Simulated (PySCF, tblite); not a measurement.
# C4H8O2: Lewis adducts

What do calculations give for the Lewis adducts of C4H8O2 (`CCCC(=O)O`)?

Programs: tblite 0.8.0 and PySCF 2.14.0, with routines of our own; each step states its level. All values are computed. Atoms count from 0.

## 1. The starting structure

14 atoms, charge 0, multiplicity 1; geometry from: start built from the parent or by distance geometry.

## 2. Geometry optimisation with GFN2-xTB

What the job is given:

```
{"job": {"kind": "relax", "xc": "GFN2-xTB", "basis": "xTB"}, "charge": 0, "multiplicity": 1}
C     -2.047000    -0.112300     0.169300
C     -0.687300    -0.502900    -0.320600
C      0.415900     0.410300     0.262200
C      1.770500     0.034700    -0.226800
O      2.069500    -0.914300    -0.922200
O      2.713300     0.837800     0.275400
H     -2.131500    -0.136700     1.255500
H     -2.805700    -0.776100    -0.230900
H     -2.298300     0.903000    -0.153100
H     -0.659100    -0.503200    -1.388600
H     -0.482700    -1.548000     0.005800
H      0.377200     0.380400     1.354000
H      0.198100     1.447400    -0.055200
H      3.565800     0.478900    -0.094000
```

The run is started by

```console
$ OMP_NUM_THREADS=1 python redox_run.py task.json out
```

The driver reads the jobs from task.json and runs them one after another.

Output:

```text
step      E/eV     max force
  0    -565.58089    1.640
  1    -565.64673    1.211
  2    -565.65712    0.728
  3    -565.66660    0.306
  4    -565.67328    0.235
  5    -565.67658    0.235
  6    -565.67923    0.156
  7    -565.68154    0.110
  8    -565.68279    0.080
  9    -565.68320    0.058
 10    -565.68338    0.041
 11    -565.68354    0.029
 12    -565.68367    0.029
 13    -565.68379    0.032
 14    -565.68388    0.033
 15    -565.68395    0.020
 16    -565.68399    0.016
 17    -565.68402    0.014
 18    -565.68405    0.022
 19    -565.68409    0.021
 20    -565.68412    0.012
 21    -565.68414    0.012
 22    -565.68416    0.014
 23    -565.68418    0.017
 24    -565.68420    0.013
 25    -565.68421    0.007
```

The steps of the relaxation:

```csv
step,energy from step 0 (eV),largest force (eV/Å)
0,0.0000,1.6398
1,-0.0658,1.2112
2,-0.0762,0.7275
3,-0.0857,0.3061
4,-0.0924,0.2348
5,-0.0957,0.2353
6,-0.0983,0.1560
7,-0.1007,0.1096
8,-0.1019,0.0796
9,-0.1023,0.0577
10,-0.1025,0.0412
11,-0.1027,0.0294
12,-0.1028,0.0286
13,-0.1029,0.0320
14,-0.1030,0.0333
15,-0.1031,0.0199
16,-0.1031,0.0158
17,-0.1031,0.0142
18,-0.1032,0.0223
19,-0.1032,0.0208
20,-0.1032,0.0122
21,-0.1033,0.0120
22,-0.1033,0.0139
23,-0.1033,0.0175
24,-0.1033,0.0130
25,-0.1033,0.0071
```

Close pairs (by a distance rule), those that changed most:

```csv
bond,before (Å),after (Å),change (Å)
O5–H13,0.996,0.970,-0.026
C0–C1,1.497,1.523,+0.026
C1–H10,1.114,1.091,-0.023
C1–H9,1.068,1.091,+0.023
C1–C2,1.546,1.526,-0.020
C2–C3,1.488,1.506,+0.018
C2–H12,1.106,1.093,-0.014
C3–O4,1.214,1.200,-0.013
```

The next job starts from the end point, and lists it.

## 3. Harmonic vibrations with GFN2-xTB

What the job is given:

```
{"job": {"kind": "ir", "xc": "GFN2-xTB", "basis": "xTB"}, "charge": 0, "multiplicity": 1}
C     -2.072421    -0.103968     0.173469
C     -0.687752    -0.518455    -0.305866
C      0.398555     0.399120     0.247186
C      1.772603    -0.000036    -0.222471
O      2.036639    -0.926338    -0.938906
O      2.716857     0.822757     0.262169
H     -2.129665    -0.138054     1.259397
H     -2.827189    -0.774060    -0.230085
H     -2.304831     0.908082    -0.151131
H     -0.650244    -0.495729    -1.396113
H     -0.478486    -1.543177     0.004799
H      0.402232     0.384417     1.339779
H      0.228757     1.433882    -0.059741
H      3.593590     0.550614    -0.051707
```

Output:

```text
mode    cm-1     km/mol
  1      26.2      0.12
  2      81.6      0.06
  3     164.9      2.56
  4     231.9      0.15
  5     342.0      2.55
  6     432.5     11.29
  7     511.5     19.44
  8     615.7     33.88
  9     652.8    169.49
 10     775.7     34.74
 11     885.4      3.77
 12     893.2     15.59
 13     968.7      4.59
 14    1071.9     11.20
 15    1083.7     72.72
 16    1117.0    132.26
 17    1144.9    118.26
 18    1208.8     31.31
 19    1209.0      2.91
 20    1264.0      0.06
 21    1285.0     86.25
 22    1358.5     31.68
 23    1416.9      2.15
 24    1437.9     17.76
 25    1495.3      0.55
 26    1504.2      3.62
 27    1504.7      2.28
 28    1799.2    463.88
 29    2962.7      6.23
 30    2979.6      9.08
 31    2991.9     26.26
 32    3005.5     18.77
 33    3031.9     56.82
 34    3035.2     44.50
 35    3046.3     31.93
 36    3448.3     27.81
ZPE 304.957  H(298)-E 326.345  G(298)-E 223.208 kJ/mol  S 345.92 J/(mol K)
```

Which atoms move in the most intense modes:

```csv
cm⁻¹,km/mol,atoms
653,169.5,"H13 63 %, O5 12 %, C3 11 %"
1084,72.7,"C1 27 %, C0 22 %, O5 11 %"
1117,132.3,"O5 21 %, C1 17 %, H13 14 %"
1145,118.3,"C1 23 %, C2 17 %"
1285,86.2,"C3 18 %, C2 17 %, H12 13 %, H11 12 %"
1799,463.9,"C3 63 %, O4 35 %"
3032,56.8,"H6 46 %, H8 41 %"
3035,44.5,"H8 46 %, H6 41 %"
```

## 4. Geometry optimisation at PBE0-D3(BJ)/ma-def2-SVP

Settings changed since step 3:

```diff
@@ -1,2 +1,2 @@
-{"job": {"kind": "ir", "xc": "GFN2-xTB", "basis": "xTB"}, "charge": 0, "multiplicity": 1}
+{"job": {"xc": "PBE0", "basis": "ma-def2-SVP", "d3": "d3bj", "grid": 1, "kind": "geom"}, "charge": 0, "multiplicity": 1}
 C     -2.072421    -0.103968     0.173469
```

Output:

```text
step   0  E = -307.16175817  max force = 0.014097
step   1  E = -307.16298451  max force = 0.002546
step   2  E = -307.16301989  max force = 0.000420
step   3  E = -307.16301201  max force = 0.000515
step   4  E = -307.16301475  max force = 0.000189
step   5  E = -307.16301533  max force = 0.000076
step   6  E = -307.16301668  max force = 0.000070
optimisation converged
```

Wall time 46 s (1 thread of Arm Neoverse V2, shared host); peak memory 0.6 GiB.

The steps of the relaxation:

```csv
step,energy from step 0 (eV),largest force component (eV/Å)
0,0.0000,0.7249
1,-0.0334,0.1309
2,-0.0343,0.0216
3,-0.0341,0.0265
4,-0.0342,0.0097
5,-0.0342,0.0039
6,-0.0342,0.0036
```

Distances of close pairs at the start and the end, largest changes first:

```csv
bond,before (Å),after (Å),change (Å)
C0–H8,1.088,1.102,+0.014
C0–H6,1.088,1.102,+0.014
C0–H7,1.087,1.100,+0.013
C2–H11,1.093,1.104,+0.012
C2–H12,1.093,1.104,+0.011
C1–H9,1.091,1.102,+0.011
C1–H10,1.091,1.102,+0.011
C1–C2,1.526,1.518,-0.007
```

The final coordinates are the input of the step that follows.

```csv
at the end point,value
"rotational constants (GHz, main isotopes)","9.107, 1.838, 1.575"
dipole moment (D),1.58
```

## 5. Harmonic vibrations (C₄H₈O₂): PBE0-D3(BJ)/ma-def2-SVP

What the job is given:

```
{"job": {"xc": "PBE0", "basis": "ma-def2-SVP", "d3": "d3bj", "grid": 2, "kind": "hessian"}, "charge": 0, "multiplicity": 1}
C     -2.063998    -0.112757     0.257582
C     -0.698334    -0.520266    -0.270528
C      0.410871     0.399247     0.208240
C      1.776321     0.004006    -0.278608
O      2.033387    -0.966978    -0.942873
O      2.722375     0.870994     0.119421
H     -2.093362    -0.133771     1.359049
H     -2.850698    -0.790217    -0.106605
H     -2.333189     0.907721    -0.059670
H     -0.703615    -0.532633    -1.372451
H     -0.463612    -1.553129     0.032454
H      0.456368     0.434414     1.311205
H      0.235348     1.443867    -0.101963
H      3.568453     0.547399    -0.224276
```

Output:

```text
coarse grid: 11480 points
cycle   1  E = -306.9543414920  dE =  7.375e-01  |g| = 8.735e-01  |ddm| = 4.229e+00
cycle   2  E = -306.6435615960  dE =  3.108e-01  |g| = 1.550e+00  |ddm| = 2.907e+00
cycle   3  E = -307.0939256498  dE = -4.504e-01  |g| = 2.678e-01  |ddm| = 2.140e+00
cycle   4  E = -307.1075141217  dE = -1.359e-02  |g| = 6.672e-02  |ddm| = 3.133e-01
cycle   5  E = -307.1082398847  dE = -7.258e-04  |g| = 2.035e-02  |ddm| = 7.419e-02
cycle   6  E = -307.1083354807  dE = -9.560e-05  |g| = 4.054e-03  |ddm| = 2.635e-02
cycle   7  E = -307.1083390475  dE = -3.567e-06  |g| = 9.696e-04  |ddm| = 6.569e-03
final grid: 110224 points
cycle   8  E = -307.1629955678  dE = -1.862e-05  |g| = 1.142e-02  |ddm| = 5.645e-02
cycle   9  E = -307.1629559366  dE =  3.963e-05  |g| = 1.825e-02  |ddm| = 2.960e-02
cycle  10  E = -307.1630220223  dE = -6.609e-05  |g| = 2.553e-03  |ddm| = 1.978e-02
cycle  11  E = -307.1630233447  dE = -1.322e-06  |g| = 3.051e-04  |ddm| = 2.690e-03
cycle  12  E = -307.1630233595  dE = -1.476e-08  |g| = 1.189e-04  |ddm| = 3.413e-04
cycle  13  E = -307.1630233625  dE = -3.004e-09  |g| = 1.745e-05  |ddm| = 1.487e-04
cycle  14  E = -307.1630233626  dE = -6.457e-11  |g| = 4.429e-06  |ddm| = 4.318e-05
converged SCF energy = -307.1630233626

mode    cm-1
  1      44.9
  2      99.7
  3     177.8
  4     250.5
  5     348.4
  6     459.6
  7     526.8
  8     648.8
  9     661.4
 10     751.9
 11     883.3
 12     885.7
 13     951.5
 14    1078.1
 15    1112.9
 16    1133.6
 17    1187.2
 18    1236.5
 19    1271.4
 20    1312.2
 21    1355.8
 22    1401.9
 23    1427.5
 24    1444.0
 25    1463.9
 26    1471.9
 27    1482.7
 28    1874.0
 29    3049.4
 30    3060.3
 31    3077.0
 32    3103.8
 33    3123.8
 34    3143.3
 35    3151.4
 36    3812.3
ZPE 313.812  H(298)-E 334.697  G(298)-E 232.947 kJ/mol  S 341.27 J/(mol K)
```

It took 6.8 min on 1 thread of Arm Neoverse V2, shared host; peak memory 2 GiB.

Zero-point energy 313.81 kJ/mol (xTB gave 304.96).

## 6. Single point (C4H8O2): wB97X-D3(BJ)/ma-def2-TZVP

Geometry: PBE0-D3(BJ)/ma-def2-SVP.

Settings changed since step 5:

```diff
@@ -1,2 +1,2 @@
-{"job": {"xc": "PBE0", "basis": "ma-def2-SVP", "d3": "d3bj", "grid": 2, "kind": "hessian"}, "charge": 0, "multiplicity": 1}
+{"job": {"kind": "sp", "xc": "wB97X", "basis": "ma-def2-TZVP", "d3": "d3bj", "grid": 2}, "charge": 0, "multiplicity": 1}
 C     -2.063998    -0.112757     0.257582
```

Output:

```text
coarse grid: 11480 points
cycle   1  E = -307.7885234663  dE =  9.925e-01  |g| = 9.412e-01  |ddm| = 2.633e+00
cycle   2  E = -307.7217990323  dE =  6.672e-02  |g| = 1.202e+00  |ddm| = 1.455e+00
cycle   3  E = -307.9568046317  dE = -2.350e-01  |g| = 1.215e-01  |ddm| = 8.201e-01
cycle   4  E = -307.9588347797  dE = -2.030e-03  |g| = 6.307e-02  |ddm| = 1.087e-01
cycle   5  E = -307.9595183194  dE = -6.835e-04  |g| = 9.516e-03  |ddm| = 5.514e-02
cycle   6  E = -307.9595445175  dE = -2.620e-05  |g| = 2.998e-03  |ddm| = 1.750e-02
cycle   7  E = -307.9595478850  dE = -3.368e-06  |g| = 1.074e-03  |ddm| = 6.153e-03
final grid: 110224 points
cycle   8  E = -307.9513542131  dE = -5.445e-05  |g| = 5.506e-03  |ddm| = 6.866e-02
cycle   9  E = -307.9513539827  dE =  2.304e-07  |g| = 5.802e-03  |ddm| = 8.749e-03
cycle  10  E = -307.9513594622  dE = -5.479e-06  |g| = 6.648e-04  |ddm| = 3.605e-03
cycle  11  E = -307.9513595257  dE = -6.354e-08  |g| = 3.919e-04  |ddm| = 7.405e-04
cycle  12  E = -307.9513595537  dE = -2.796e-08  |g| = 7.425e-05  |ddm| = 4.296e-04
cycle  13  E = -307.9513595551  dE = -1.397e-09  |g| = 2.581e-05  |ddm| = 1.080e-04
converged SCF energy = -307.9513595551
```

Wall time 14 s (1 thread of Arm Neoverse V2, shared host); peak memory 1.1 GiB.

## 7. Relaxing the molecule with GFN2-xTB

This step treats C4H9O2−, `CCC[C@H]([O-])O`.

What the job is given:

```
{"job": {"kind": "relax", "xc": "GFN2-xTB", "basis": "xTB"}, "charge": -1, "multiplicity": 1}
C     -2.047800    -0.118900     0.252300
C     -0.709100    -0.511600    -0.293500
C      0.428300     0.391600     0.211400
C      1.773800     0.018600    -0.299200
O      2.030200    -0.970800    -0.931500
O      2.711400     0.869300     0.110600
H     -2.092900    -0.127900     1.348000
H     -2.839300    -0.781200    -0.101600
H     -2.324200     0.900900    -0.060900
H     -0.713000    -0.535300    -1.367100
H     -0.470500    -1.557100     0.025600
H      0.447900     0.427700     1.311100
H      0.224200     1.446200    -0.085400
H      3.575900     0.545500    -0.233200
H      1.669000     0.581600    -1.222100
```

Output:

```text
step      E/eV     max force
  0    -580.66877   12.240
  1    -582.85837    5.047
  2    -583.42243    2.516
  3    -583.73783    1.550
  4    -583.81320    0.966
  5    -583.89852    0.577
  6    -583.92251    0.474
  7    -583.94041    0.433
  8    -583.95652    0.489
  9    -583.98114    0.611
 10    -583.99643    0.456
 11    -584.00413    0.224
 12    -584.00881    0.200
 13    -584.01254    0.230
 14    -584.01681    0.268
 15    -584.02131    0.192
 16    -584.02585    0.208
 17    -584.03096    0.178
 18    -584.03778    0.305
 19    -584.04631    0.325
 20    -584.05401    0.222
 21    -584.05934    0.321
 22    -584.05002    1.094
 23    -584.06632    0.249
 24    -584.06897    0.143
 25    -584.07398    0.271
 26    -584.07582    0.126
 27    -584.07842    0.148
 28    -584.08074    0.096
 29    -584.08233    0.144
 30    -584.08387    0.092
 31    -584.08505    0.100
 32    -584.08670    0.122
 33    -584.08759    0.115
 34    -584.08878    0.087
 35    -584.08962    0.064
 36    -584.09042    0.067
 37    -584.09106    0.137
 38    -584.09132    0.143
 39    -584.09223    0.060
 40    -584.09291    0.090
 41    -584.09361    0.068
 42    -584.09394    0.051
 43    -584.09440    0.076
 44    -584.09493    0.115
 45    -584.09579    0.121
 46    -584.09664    0.086
 47    -584.09756    0.082
 48    -584.09845    0.079
 49    -584.09928    0.065
 50    -584.10005    0.077
 51    -584.10086    0.078
 52    -584.10161    0.057
 53    -584.10215    0.053
 54    -584.10245    0.043
 55    -584.10256    0.123
 56    -584.10283    0.056
 57    -584.10307    0.028
 58    -584.10330    0.029
 59    -584.10355    0.040
 60    -584.10383    0.043
 61    -584.10417    0.040
 62    -584.10451    0.039
 63    -584.10478    0.036
 64    -584.10502    0.048
 65    -584.10527    0.060
 66    -584.10557    0.065
 67    -584.10586    0.059
 68    -584.10611    0.050
 69    -584.10637    0.043
 70    -584.10672    0.043
 71    -584.10714    0.053
 72    -584.10750    0.047
 73    -584.10774    0.037
 74    -584.10792    0.025
 75    -584.10807    0.025
 76    -584.10816    0.031
 77    -584.10822    0.039
 78    -584.10829    0.045
 79    -584.10838    0.031
 80    -584.10849    0.023
 81    -584.10859    0.022
 82    -584.10867    0.025
 83    -584.10874    0.024
 84    -584.10879    0.017
 85    -584.10885    0.014
 86    -584.10890    0.014
 87    -584.10894    0.011
 88    -584.10896    0.008
```

Relaxation path: (not every step is listed)

```csv
step,energy from step 0 (eV),largest force (eV/Å)
0,0.0000,12.2403
1,-2.1896,5.0467
2,-2.7537,2.5164
3,-3.0691,1.5504
4,-3.1444,0.9660
5,-3.2297,0.5769
6,-3.2537,0.4738
7,-3.2716,0.4332
8,-3.2877,0.4889
15,-3.3525,0.1923
22,-3.3813,1.0943
29,-3.4136,0.1444
36,-3.4216,0.0668
43,-3.4256,0.0764
50,-3.4313,0.0770
57,-3.4343,0.0279
64,-3.4362,0.0477
71,-3.4384,0.0530
78,-3.4395,0.0447
83,-3.4400,0.0243
84,-3.4400,0.0173
85,-3.4401,0.0137
86,-3.4401,0.0138
87,-3.4402,0.0114
88,-3.4402,0.0075
```

Close pairs (by a distance rule), those that changed most:

```csv
bond,before (Å),after (Å),change (Å)
C3–O5,1.331,1.505,+0.174
C2–C3,1.487,1.578,+0.091
C3–O4,1.202,1.277,+0.075
C3–H14,1.086,1.146,+0.060
C0–C1,1.498,1.526,+0.028
C1–H10,1.119,1.092,-0.027
O5–H13,0.985,0.963,-0.022
C2–H12,1.114,1.094,-0.021
```

The end geometry stands in the next job.

## 8. Infrared spectrum with GFN2-xTB

What the job is given:

```
{"job": {"kind": "ir", "xc": "GFN2-xTB", "basis": "xTB"}, "charge": -1, "multiplicity": 1}
C     -2.044413    -0.149046     0.341082
C     -0.729993    -0.406318    -0.390416
C      0.413807     0.453405     0.119475
C      1.761318     0.028926    -0.582410
O      2.155638    -1.165315    -0.361197
O      2.750974     1.065800    -0.124211
H     -1.935641    -0.362272     1.403356
H     -2.845167    -0.775951    -0.055004
H     -2.341380     0.894564     0.235078
H     -0.867176    -0.220065    -1.459979
H     -0.430216    -1.449917    -0.274085
H      0.540796     0.304279     1.194966
H      0.226069     1.514272    -0.069181
H      3.381024     0.531877     0.371716
H      1.628325     0.314332    -1.684661
```

Output:

```text
mode    cm-1     km/mol
  1      73.4      1.60
  2      92.0      1.98
  3     160.6      5.61
  4     214.3     94.77
  5     228.6      2.81
  6     325.0      5.95
  7     387.4      8.70
  8     485.0     12.25
  9     543.7     14.51
 10     774.1    355.16
 11     781.4      6.93
 12     853.9     41.46
 13     918.5     41.39
 14     949.9      4.90
 15    1066.4     45.05
 16    1077.3     20.27
 17    1102.5     21.21
 18    1128.7      1.00
 19    1218.7      2.82
 20    1234.6     13.74
 21    1264.6      6.40
 22    1288.7     75.27
 23    1330.2     70.53
 24    1338.1     16.48
 25    1399.0      3.86
 26    1411.3    483.79
 27    1487.4      2.53
 28    1500.1      0.46
 29    1512.5      0.06
 30    1518.0      0.05
 31    2280.3    518.91
 32    2929.3     85.04
 33    2943.9     68.07
 34    2955.0     99.81
 35    2973.9     64.43
 36    2982.0     72.62
 37    2998.4    108.78
 38    3014.8     65.03
 39    3564.0      6.07
ZPE 324.833  H(298)-E 347.611  G(298)-E 242.278 kJ/mol  S 353.29 J/(mol K)
```

The strongest bands and the atoms that carry them (share of the mass-weighted mode):

```csv
cm⁻¹,km/mol,atoms
214,94.8,H13 86 %
774,355.2,"C3 66 %, O5 22 %"
1289,75.3,H14 69 %
1411,483.8,"C3 47 %, H14 25 %, O4 13 %"
2280,518.9,H14 95 %
2929,85.0,H12 77 %
2955,99.8,H11 83 %
2998,108.8,"H8 75 %, H10 11 %"
```

## 9. Optimising the geometry at PBE0-D3(BJ)/ma-def2-SVP

This step treats C₄H₉O₂−, `CCC[C@H]([O-])O`.

Settings changed since step 8:

```diff
@@ -1,2 +1,2 @@
-{"job": {"kind": "ir", "xc": "GFN2-xTB", "basis": "xTB"}, "charge": -1, "multiplicity": 1}
+{"job": {"xc": "PBE0", "basis": "ma-def2-SVP", "d3": "d3bj", "grid": 1, "kind": "geom"}, "charge": -1, "multiplicity": 1}
 C     -2.044413    -0.149046     0.341082
```

Output:

```text
step   0  E = -307.75070601  max force = 0.024391
step   1  E = -307.75294312  max force = 0.004473
step   2  E = -307.75274821  max force = 0.003157
step   3  E = -307.75303631  max force = 0.000690
step   4  E = -307.75304126  max force = 0.000523
step   5  E = -307.75297651  max force = 0.002459
step   6  E = -307.75301427  max force = 0.001352
step   7  E = -307.75302412  max force = 0.001151
step   8  E = -307.75304922  max force = 0.000187
optimisation converged
```

Wall time 62 s (1 thread of Arm Neoverse V2, shared host); peak memory 0.65 GiB.

Step by step: (the energy doesn't fall at every step)

```csv
step,energy from step 0 (eV),largest force component (eV/Å)
0,0.0000,1.2542
1,-0.0609,0.2300
2,-0.0556,0.1623
3,-0.0634,0.0355
4,-0.0635,0.0269
5,-0.0618,0.1264
6,-0.0628,0.0695
7,-0.0631,0.0592
8,-0.0638,0.0096
```

Close pairs (by a distance rule), those that changed most:

```csv
bond,before (Å),after (Å),change (Å)
C2–C3,1.578,1.547,-0.031
C3–O4,1.277,1.304,+0.027
C3–O5,1.505,1.484,-0.021
C0–H6,1.089,1.104,+0.015
C2–H12,1.094,1.108,+0.014
C0–H8,1.090,1.104,+0.014
C0–H7,1.091,1.105,+0.013
C2–H11,1.093,1.106,+0.013
```

The final coordinates are the input of the step that follows.

```csv
at the end point,value
point group (found at 0.08 Å tolerance),C1
"rotational constants (GHz, main isotopes)","8.191, 1.756, 1.544"
```

## 10. Harmonic vibrations (C₄H₉O₂−): PBE0-D3(BJ)/ma-def2-SVP

What the job is given:

```
{"job": {"xc": "PBE0", "basis": "ma-def2-SVP", "d3": "d3bj", "grid": 2, "kind": "hessian"}, "charge": -1, "multiplicity": 1}
C     -2.089384    -0.130435     0.065323
C     -0.687566    -0.413176    -0.455400
C      0.397415     0.453729     0.156574
C      1.801127     0.059170    -0.359285
O      2.170063    -1.159581    -0.079029
O      2.729396     1.061741     0.220352
H     -2.144054    -0.281049     1.157239
H     -2.847945    -0.786602    -0.397790
H     -2.390652     0.913722    -0.130840
H     -0.669748    -0.287453    -1.555180
H     -0.408062    -1.464518    -0.270029
H      0.412547     0.325233     1.255120
H      0.205751     1.524950    -0.051593
H      3.380119     0.450711     0.588582
H      1.806809     0.312927    -1.471843
```

Output:

```text
coarse grid: 12096 points
cycle   1  E = -307.4625350213  dE =  5.084e-01  |g| = 1.024e+00  |ddm| = 4.000e+00
cycle   2  E = -302.5447555146  dE =  4.918e+00  |g| = 2.991e+00  |ddm| = 1.134e+03
cycle   3  E = -307.5167161793  dE = -4.972e+00  |g| = 8.614e-01  |ddm| = 1.134e+03
cycle   4  E = -307.6682484386  dE = -1.515e-01  |g| = 3.071e-01  |ddm| = 1.064e+00
cycle   5  E = -307.6895450793  dE = -2.130e-02  |g| = 1.966e-01  |ddm| = 8.358e-01
cycle   6  E = -307.6970863296  dE = -7.541e-03  |g| = 4.502e-02  |ddm| = 3.936e-01
cycle   7  E = -307.6975312557  dE = -4.449e-04  |g| = 9.612e-03  |ddm| = 1.043e-01
cycle   8  E = -307.6975513019  dE = -2.005e-05  |g| = 3.223e-03  |ddm| = 2.274e-02
cycle   9  E = -307.6975534211  dE = -2.119e-06  |g| = 8.390e-04  |ddm| = 5.675e-03
final grid: 115600 points
cycle  10  E = -307.7530956822  dE = -2.282e-05  |g| = 1.147e-02  |ddm| = 6.612e-02
cycle  11  E = -307.7530538258  dE =  4.186e-05  |g| = 1.852e-02  |ddm| = 4.492e-02
cycle  12  E = -307.7531219525  dE = -6.813e-05  |g| = 1.849e-03  |ddm| = 3.260e-02
cycle  13  E = -307.7531226889  dE = -7.364e-07  |g| = 2.952e-04  |ddm| = 3.982e-03
cycle  14  E = -307.7531227013  dE = -1.246e-08  |g| = 1.551e-04  |ddm| = 5.863e-04
cycle  15  E = -307.7531227064  dE = -5.079e-09  |g| = 1.673e-05  |ddm| = 2.500e-04
cycle  16  E = -307.7531227065  dE = -6.798e-11  |g| = 5.755e-06  |ddm| = 8.955e-05
converged SCF energy = -307.7531227065

mode    cm-1
  1      92.0
  2     118.5
  3     172.9
  4     257.6
  5     271.5
  6     338.4
  7     409.1
  8     501.7
  9     567.1
 10     748.8
 11     849.4
 12     860.2
 13     908.5
 14     950.9
 15    1071.9
 16    1107.2
 17    1127.4
 18    1156.7
 19    1222.6
 20    1237.9
 21    1279.3
 22    1297.3
 23    1315.1
 24    1358.1
 25    1381.5
 26    1435.7
 27    1452.5
 28    1461.8
 29    1463.0
 30    1476.4
 31    2618.4
 32    3004.4
 33    3016.6
 34    3022.0
 35    3067.2
 36    3087.4
 37    3100.9
 38    3113.3
 39    3839.7
ZPE 333.525  H(298)-E 355.485  G(298)-E 251.948 kJ/mol  S 347.27 J/(mol K)
```

It took 8.3 min on 1 thread of Arm Neoverse V2, shared host; peak memory 2.2 GiB.

Zero-point energy 333.52 kJ/mol (xTB gave 324.83).

[end of part 1 of 3]
